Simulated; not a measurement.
# ClGeH6NSi: atomisation energy from a Python script

A script is to give an atomisation energy; the system is ClGeH6NSi. SMILES: N[SiH2][GeH2][Cl].

All numbers are computed with the Python package of the program. Level of theory: r2SCAN/def2-SVP.

## (1) The structure

Bond lengths: N1–Si2 1.721 Å, Si2–Ge3 2.290 Å, Ge3–Cl4 2.192 Å, N1–H5 1.046 Å, N1–H6 1.088 Å, Si2–H7 1.476 Å, Si2–H8 1.442 Å, Ge3–H9 1.592 Å, Ge3–H10 1.585 Å. Angles (14 of 15 angles, heavy atoms first): N1–Si2–Ge3 109.0°, Si2–Ge3–Cl4 111.7°, N1–Si2–H7 110.4°, N1–Si2–H8 110.7°, Ge3–Si2–H7 108.4°, Ge3–Si2–H8 108.6°, Si2–N1–H5 110.4°, Si2–N1–H6 110.0°, Si2–Ge3–H9 111.3°, Si2–Ge3–H10 110.1°, Cl4–Ge3–H9 109.7°, Cl4–Ge3–H10 107.1°, H7–Si2–H8 109.6°, H5–N1–H6 102.8°.

The script holds or builds the structure itself.

## (2) The code

clgeh6nsi_tae.py

```python
'''Atomisation energy of ClGeH6NSi at the given geometry.'''

from collections import Counter

import dft as az

BASIS = 'def2-SVP'
FUNCTIONAL = 'r2scan'


def energy(molecule, charge=0, unpaired=0):
    calc = molecule.calculation().basis(gaussian=BASIS).functional(FUNCTIONAL)
    if charge:
        calc = calc.charge(charge)
    if unpaired:
        calc = calc.spin('collinear', total=unpaired)
    report = calc.run(threads=1).report
    if report['published_state_doubts']:
        print('  doubts:', report['published_state_doubts'])
    return report['free_energy_ev']

geometry_ang = [
    ('N', [-1.7671, 0.0361, -0.6323]),
    ('Si', [-0.3497, -0.9074, -0.383]),
    ('Ge', [1.2246, 0.3749, 0.675]),
    ('Cl', [1.7883, 2.1188, -0.5268]),
    ('H', [-2.114, 0.4212, 0.2763]),
    ('H', [-1.5221, 0.934, -1.1967]),
    ('H', [0.2044, -1.3553, -1.6753]),
    ('H', [-0.64, -2.0536, 0.4427]),
    ('H', [0.7156, 0.8503, 2.1068]),
    ('H', [2.5431, -0.4701, 0.9163]),
]
system = az.Crystal.molecule()
for symbol, xyz in geometry_ang:
    system = system.atom(symbol, xyz)

# Hund ground states
unpaired = {'N': 3, 'Si': 2, 'Ge': 2, 'Cl': 1, 'H': 1}
counts = Counter(site.symbol for site in system.cartesian_sites)
atom_energy = {s: energy(az.Crystal.molecule().atom(s, (0, 0, 0)), 0, unpaired[s]) for s in counts}
whole = energy(system, 0, 0)
for s, e in atom_energy.items():
    print(f'{s:2s} x{counts[s]}  {e:14.5f} eV')
print(f'ClGeH6NSi: {whole:.5f} eV')
split = sum(counts[s] * e for s, e in atom_energy.items()) - whole
print(f'atomisation energy (no zero-point term): {96.485332 * split:.1f} kJ/mol, {split / sum(counts.values()):.3f} eV an atom')
```

## (3) The calls as engine input

The engine receives this input (first run):

```yaml
crystal:
  periodic: [false, false, false]
  atoms:
    - { symbol: "N", position_ang: [0.0, 0.0, 0.0] }
basis:
  gaussian:
    orbitals: def2-SVP
hamiltonian:
  xc: r2scan
magnetization:
  spin_polarized: true
  initial_magnetization: 3.0
```

## (4) Running it

Command:

```console
$ python clgeh6nsi_tae.py
```

The log of the run:

```text
N  x1     -1483.43974 eV
Si x1     -7870.75192 eV
Ge x1    -56508.47260 eV
Cl x1    -12516.14886 eV
H  x6       -13.58417 eV
ClGeH6NSi: -78490.51711 eV
atomisation energy (no zero-point term): 2913.8 kJ/mol, 3.020 eV an atom
```

Run time: 16 s. Hardware: 1 thread of Arm Neoverse V1, shared host; peak memory 0.23 GiB.

## (5) What changed from run to run

The engine's inputs for some of the other runs:

Run 3, against run 1:

```diff
@@ -4 +4 @@
-    - { symbol: "N", position_ang: [0.0, 0.0, 0.0] }
+    - { symbol: Ge, position_ang: [0.0, 0.0, 0.0] }
@@ -12 +12 @@
-  initial_magnetization: 3.0
+  initial_magnetization: 2.0
```

Run 5, against run 1:

```diff
@@ -4 +4 @@
-    - { symbol: "N", position_ang: [0.0, 0.0, 0.0] }
+    - { symbol: H, position_ang: [0.0, 0.0, 0.0] }
@@ -12 +12 @@
-  initial_magnetization: 3.0
+  initial_magnetization: 1.0
```

Run 6, against run 1:

```diff
@@ -4 +4,10 @@
-    - { symbol: "N", position_ang: [0.0, 0.0, 0.0] }
+    - { symbol: "N", position_ang: [-1.7671, 0.0361, -0.6323] }
+    - { symbol: Si, position_ang: [-0.3497, -0.9074, -0.383] }
+    - { symbol: Ge, position_ang: [1.2246, 0.3749, 0.675] }
+    - { symbol: Cl, position_ang: [1.7883, 2.1188, -0.5268] }
+    - { symbol: H, position_ang: [-2.114, 0.4212, 0.2763] }
+    - { symbol: H, position_ang: [-1.5221, 0.934, -1.1967] }
+    - { symbol: H, position_ang: [0.2044, -1.3553, -1.6753] }
+    - { symbol: H, position_ang: [-0.64, -2.0536, 0.4427] }
+    - { symbol: H, position_ang: [0.7156, 0.8503, 2.1068] }
+    - { symbol: H, position_ang: [2.5431, -0.4701, 0.9163] }
@@ -10,3 +18,0 @@
-magnetization:
-  spin_polarized: true
-  initial_magnetization: 3.0
```

## (6) The runs side by side

From the records of these 6 runs:

| run | system | unpaired or total moment | energy (eV) | <S²> | SCF cycles | CPU time (s) |
| --- | --- | --- | --- | --- | --- | --- |
| 1 | N | 3 | -1483.4397 | 3.75 | 11 | 0.47 |
| 2 | Si | 2 | -7870.7519 | 2.01 | 65 | 2.1 |
| 3 | Ge | 2 | -56508.4726 | 2.00 | 44 | 3.3 |
| 4 | Cl | 1 | -12516.1489 | 0.75 | 23 | 0.83 |
| 5 | H | 1 | -13.5842 | 0.75 | 5 | 0.28 |
| 6 | ClGeH6NSi | not set | -78490.5171 | 0.00 | 18 | 8.3 |

Totals carry meaning only in balanced differences at one level of theory.

## (7) What came out

| quantity | value |
| --- | --- |
| atomisation energy, no zero point | 2913.8 kJ/mol |
| runs compared | 6 |

What this shows: Zero-point motion and spin-orbit terms of the atoms are left out, and both would lower it. 2913.8 kJ/mol from the electronic energies, without the zero-point term. The geometry is a force-field or estimated start, not a minimum of this method, and the basis set is short of its limit. All parts are taken at fixed geometry, without zero-point energy.
